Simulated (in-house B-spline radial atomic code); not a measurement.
# Fl³⁺: a fraction of an electron removed from 6d, part 2 of 2

Aim: the energy of Fl³⁺ as a fraction of an electron is removed from 6d, to see how far it bends away from a straight line.

Calculated with an in-house B-spline radial atomic code; non-relativistic BHandHLYP, spin-polarised. Aim: the energy of Fl³⁺ as a fraction of an electron is removed from 6d, to see how far it bends away from a straight line.

## Step 9: 0.69 electron removed from 6d

Settings of the run:

```ini
Z = 114
electrons = 110.31
configuration = [Rn] 5f14 6d9.31 7s1
hamiltonian = nr
method = bhandhlyp
spin_polarised = True
```

Main fields:

```text
status: converged
iterations: 10
energy [hartree]: {"total": -42694.9480678, "kinetic": 42689.4040511, "nuclear": -100991.39553, "coulomb": 16224.288659, "exact_exchange": -305.454522001, "xc": -311.790726182}
orbitals [hartree, bohr; first row names the columns]:
  - ["name", "occ", "eps", "<r>"]
  - ["1s up", 1.0, -5779.5128, 0.013245]
  - ["1s down", 1.0, -5779.5116, 0.013245]
  - ["2s up", 1.0, -1052.6562, 0.055002]
  - ["2s down", 1.0, -1052.6526, 0.055002]
  - ["2p up", 3.0, -1025.1294, 0.046286]
  - ["2p down", 3.0, -1025.1265, 0.046286]
  - ["3s up", 1.0, -288.28604, 0.13472]
  - ["3s down", 1.0, -288.28346, 0.13472]
  - ["3p up", 3.0, -274.19117, 0.12717]
  - ["3p down", 3.0, -274.18939, 0.12717]
  - ["3d up", 5.0, -247.99077, 0.10934]
  - ["3d down", 5.0, -247.98857, 0.10934]
  - ["4s up", 1.0, -84.245363, 0.27688]
  - ["4s down", 1.0, -84.241676, 0.27688]
  - ["4p up", 3.0, -77.223718, 0.27369]
  - ["4p down", 3.0, -77.220899, 0.27369]
  - ["4d up", 5.0, -64.066318, 0.26454]
  - ["4d down", 5.0, -64.062937, 0.26454]
  - ["5s up", 1.0, -22.6811, 0.53838]
  - ["5s down", 1.0, -22.673079, 0.53845]
  - ["5p up", 3.0, -19.534878, 0.55015]
  - ["5p down", 3.0, -19.52859, 0.55014]
  - ["4f up", 7.0, -45.515345, 0.24279]
  - ["4f down", 7.0, -45.513193, 0.24279]
  - ["5d up", 5.0, -13.796023, 0.57739]
  - ["5d down", 5.0, -13.789102, 0.57738]
  - ["6s up", 1.0, -5.2277727, 1.1108]
  - ["6s down", 1.0, -5.1875445, 1.1111]
  - ["6p up", 3.0, -4.10574, 1.1924]
  - ["6p down", 3.0, -4.0638107, 1.1902]
  - ["5f up", 7.0, -6.3168735, 0.64575]
  - ["5f down", 7.0, -6.3104048, 0.64529]
  - ["6d up", 5.0, -2.2677181, 1.438]
  - ["6d down", 4.31, -2.1974657, 1.4389]
  - ["7s up", 1.0, -1.4395883, 2.4946]
sum_r [bohr^k]: {"-1": 885.8894, "1": 55.22515, "2": 56.74357}
energy_minus_base [hartree]: 1.41179637
```

It took 0.18 s on 1 thread, shared host.

## Step 10: 0.86 electron removed from 6d

Settings of the run:

```ini
Z = 114
electrons = 110.14
configuration = [Rn] 5f14 6d9.14 7s1
hamiltonian = nr
method = bhandhlyp
spin_polarised = True
```

Main fields:

```text
status: converged
iterations: 10
energy [hartree]: {"total": -42694.5680787, "kinetic": 42689.0289759, "nuclear": -100979.841657, "coulomb": 16213.359595, "exact_exchange": -305.383162961, "xc": -311.731829283}
orbitals [hartree, bohr; first row names the columns]:
  - ["name", "occ", "eps", "<r>"]
  - ["1s up", 1.0, -5779.6145, 0.013245]
  - ["1s down", 1.0, -5779.6133, 0.013245]
  - ["2s up", 1.0, -1052.7584, 0.055002]
  - ["2s down", 1.0, -1052.7541, 0.055002]
  - ["2p up", 3.0, -1025.2316, 0.046286]
  - ["2p down", 3.0, -1025.2281, 0.046286]
  - ["3s up", 1.0, -288.38748, 0.13472]
  - ["3s down", 1.0, -288.38454, 0.13472]
  - ["3p up", 3.0, -274.29262, 0.12717]
  - ["3p down", 3.0, -274.29053, 0.12717]
  - ["3d up", 5.0, -248.0924, 0.10934]
  - ["3d down", 5.0, -248.08972, 0.10934]
  - ["4s up", 1.0, -84.346411, 0.27688]
  - ["4s down", 1.0, -84.342265, 0.27688]
  - ["4p up", 3.0, -77.324765, 0.27369]
  - ["4p down", 3.0, -77.321465, 0.27369]
  - ["4d up", 5.0, -64.167445, 0.26454]
  - ["4d down", 5.0, -64.163346, 0.26454]
  - ["5s up", 1.0, -22.781648, 0.53837]
  - ["5s down", 1.0, -22.772482, 0.53844]
  - ["5p up", 3.0, -19.635343, 0.55014]
  - ["5p down", 3.0, -19.62789, 0.55013]
  - ["4f up", 7.0, -45.616419, 0.24279]
  - ["4f down", 7.0, -45.613824, 0.24279]
  - ["5d up", 5.0, -13.896413, 0.57737]
  - ["5d down", 5.0, -13.888051, 0.57737]
  - ["6s up", 1.0, -5.3259224, 1.1099]
  - ["6s down", 1.0, -5.2778672, 1.11]
  - ["6p up", 3.0, -4.2024385, 1.1909]
  - ["6p down", 3.0, -4.1511387, 1.1885]
  - ["5f up", 7.0, -6.4169266, 0.6457]
  - ["5f down", 7.0, -6.4091447, 0.64513]
  - ["6d up", 5.0, -2.3590803, 1.4323]
  - ["6d down", 4.14, -2.2730844, 1.4345]
  - ["7s up", 1.0, -1.5066895, 2.4713]
sum_r [bohr^k]: {"-1": 885.7881, "1": 54.89694, "2": 56.01333}
energy_minus_base [hartree]: 1.79178549
```

Run time: 0.18 s. Hardware: 1 thread, shared host.

## Step 11: 0.94 electron removed from 6d

Settings of the run:

```ini
Z = 114
electrons = 110.06
configuration = [Rn] 5f14 6d9.06 7s1
hamiltonian = nr
method = bhandhlyp
spin_polarised = True
```

Main fields:

```text
status: converged
iterations: 10
energy [hartree]: {"total": -42694.384802, "kinetic": 42688.8480456, "nuclear": -100974.370249, "coulomb": 16208.1914751, "exact_exchange": -305.35008593, "xc": -311.703987829}
orbitals [hartree, bohr; first row names the columns]:
  - ["name", "occ", "eps", "<r>"]
  - ["1s up", 1.0, -5779.6627, 0.013245]
  - ["1s down", 1.0, -5779.6614, 0.013245]
  - ["2s up", 1.0, -1052.8068, 0.055002]
  - ["2s down", 1.0, -1052.8022, 0.055002]
  - ["2p up", 3.0, -1025.28, 0.046286]
  - ["2p down", 3.0, -1025.2762, 0.046286]
  - ["3s up", 1.0, -288.43551, 0.13472]
  - ["3s down", 1.0, -288.4324, 0.13472]
  - ["3p up", 3.0, -274.34065, 0.12717]
  - ["3p down", 3.0, -274.33842, 0.12717]
  - ["3d up", 5.0, -248.14052, 0.10934]
  - ["3d down", 5.0, -248.13761, 0.10934]
  - ["4s up", 1.0, -84.394251, 0.27688]
  - ["4s down", 1.0, -84.389887, 0.27688]
  - ["4p up", 3.0, -77.372604, 0.27369]
  - ["4p down", 3.0, -77.369076, 0.27369]
  - ["4d up", 5.0, -64.215322, 0.26454]
  - ["4d down", 5.0, -64.210883, 0.26454]
  - ["5s up", 1.0, -22.829242, 0.53836]
  - ["5s down", 1.0, -22.819533, 0.53843]
  - ["5p up", 3.0, -19.682898, 0.55013]
  - ["5p down", 3.0, -19.674891, 0.55013]
  - ["4f up", 7.0, -45.664272, 0.24279]
  - ["4f down", 7.0, -45.661467, 0.24279]
  - ["5d up", 5.0, -13.943929, 0.57736]
  - ["5d down", 5.0, -13.934884, 0.57736]
  - ["6s up", 1.0, -5.3723389, 1.1095]
  - ["6s down", 1.0, -5.3205831, 1.1095]
  - ["6p up", 3.0, -4.2481649, 1.1901]
  - ["6p down", 3.0, -4.1924364, 1.1877]
  - ["5f up", 7.0, -6.4642808, 0.64567]
  - ["5f down", 7.0, -6.4558763, 0.64505]
  - ["6d up", 5.0, -2.4022933, 1.4296]
  - ["6d down", 4.06, -2.3088543, 1.4325]
  - ["7s up", 1.0, -1.5384772, 2.4606]
sum_r [bohr^k]: {"-1": 885.7401, "1": 54.7436, "2": 55.67526}
energy_minus_base [hartree]: 1.97506225
```

It took 0.18 s on 1 thread, shared host.

## Step 12: 1 electron removed from 6d

Settings of the run:

```ini
Z = 114
electrons = 110.0
configuration = [Rn] 5f14 6d9 7s1
hamiltonian = nr
method = bhandhlyp
spin_polarised = True
```

Main fields:

```text
status: converged
iterations: 10
energy [hartree]: {"total": -42694.2454639, "kinetic": 42688.7104816, "nuclear": -100970.252421, "coulomb": 16204.3050239, "exact_exchange": -305.325492583, "xc": -311.683055541}
orbitals [hartree, bohr; first row names the columns]:
  - ["name", "occ", "eps", "<r>"]
  - ["1s up", 1.0, -5779.6989, 0.013245]
  - ["1s down", 1.0, -5779.6976, 0.013245]
  - ["2s up", 1.0, -1052.8432, 0.055002]
  - ["2s down", 1.0, -1052.8383, 0.055002]
  - ["2p up", 3.0, -1025.3165, 0.046286]
  - ["2p down", 3.0, -1025.3124, 0.046286]
  - ["3s up", 1.0, -288.47166, 0.13472]
  - ["3s down", 1.0, -288.46841, 0.13472]
  - ["3p up", 3.0, -274.3768, 0.12717]
  - ["3p down", 3.0, -274.37445, 0.12717]
  - ["3d up", 5.0, -248.17674, 0.10934]
  - ["3d down", 5.0, -248.17365, 0.10934]
  - ["4s up", 1.0, -84.43025, 0.27688]
  - ["4s down", 1.0, -84.425722, 0.27688]
  - ["4p up", 3.0, -77.408604, 0.27369]
  - ["4p down", 3.0, -77.404903, 0.27369]
  - ["4d up", 5.0, -64.25135, 0.26454]
  - ["4d down", 5.0, -64.246655, 0.26454]
  - ["5s up", 1.0, -22.865052, 0.53836]
  - ["5s down", 1.0, -22.854935, 0.53843]
  - ["5p up", 3.0, -19.718678, 0.55013]
  - ["5p down", 3.0, -19.710255, 0.55013]
  - ["4f up", 7.0, -45.700282, 0.24279]
  - ["4f down", 7.0, -45.697319, 0.24279]
  - ["5d up", 5.0, -13.979681, 0.57735]
  - ["5d down", 5.0, -13.970121, 0.57736]
  - ["6s up", 1.0, -5.4072459, 1.1091]
  - ["6s down", 1.0, -5.3527074, 1.1091]
  - ["6p up", 3.0, -4.2825513, 1.1896]
  - ["6p down", 3.0, -4.2234934, 1.1871]
  - ["5f up", 7.0, -6.4999088, 0.64565]
  - ["5f down", 7.0, -6.4910354, 0.64499]
  - ["6d up", 5.0, -2.4347938, 1.4276]
  - ["6d down", 4.0, -2.3357581, 1.431]
  - ["7s up", 1.0, -1.5624052, 2.4527]
sum_r [bohr^k]: {"-1": 885.704, "1": 54.62906, "2": 55.42397}
energy_minus_base [hartree]: 2.11440029
```

It took 0.18 s on 1 thread, shared host.

## Step 13: The energy along the path

What follows sums up all 2 parts.

| fraction | energy change (eV) | less the straight line (eV) | level 6d down (eV) | sum of <r²> (bohr²) |
| --- | --- | --- | --- | --- |
| 0 | 0.0000 | 0.0000 | -51.600 | 59.894 |
| 0.1 | 5.2185 | -0.5350 | -52.772 | 59.417 |
| 0.19 | 10.0157 | -0.9161 | -53.831 | 58.994 |
| 0.36 | 19.3378 | -1.3750 | -55.844 | 58.210 |
| 0.41 | 22.1449 | -1.4447 | -56.439 | 57.984 |
| 0.5 | 27.2728 | -1.4951 | -57.514 | 57.580 |
| 0.54 | 29.5829 | -1.4864 | -57.993 | 57.402 |
| 0.69 | 38.4169 | -1.2827 | -59.796 | 56.744 |
| 0.86 | 48.7570 | -0.7238 | -61.854 | 56.013 |
| 0.94 | 53.7442 | -0.3394 | -62.827 | 55.675 |
| 1 | 57.5358 | 0.0000 | -63.559 | 55.424 |

From fraction 0 to 1 the energy changes by 57.536 eV. It sags under the straight line by up to 1.50 eV (at 0.5). Slater's transition state, the slope from the orbital energy at fraction 0.5 (Janak's theorem), gives 57.514 eV for the whole step. Here exact exchange is taken at spherical fractional occupations, which leaves self-interaction in open p, d and f shells; that spoils the energies somewhat, at whole numbers too.
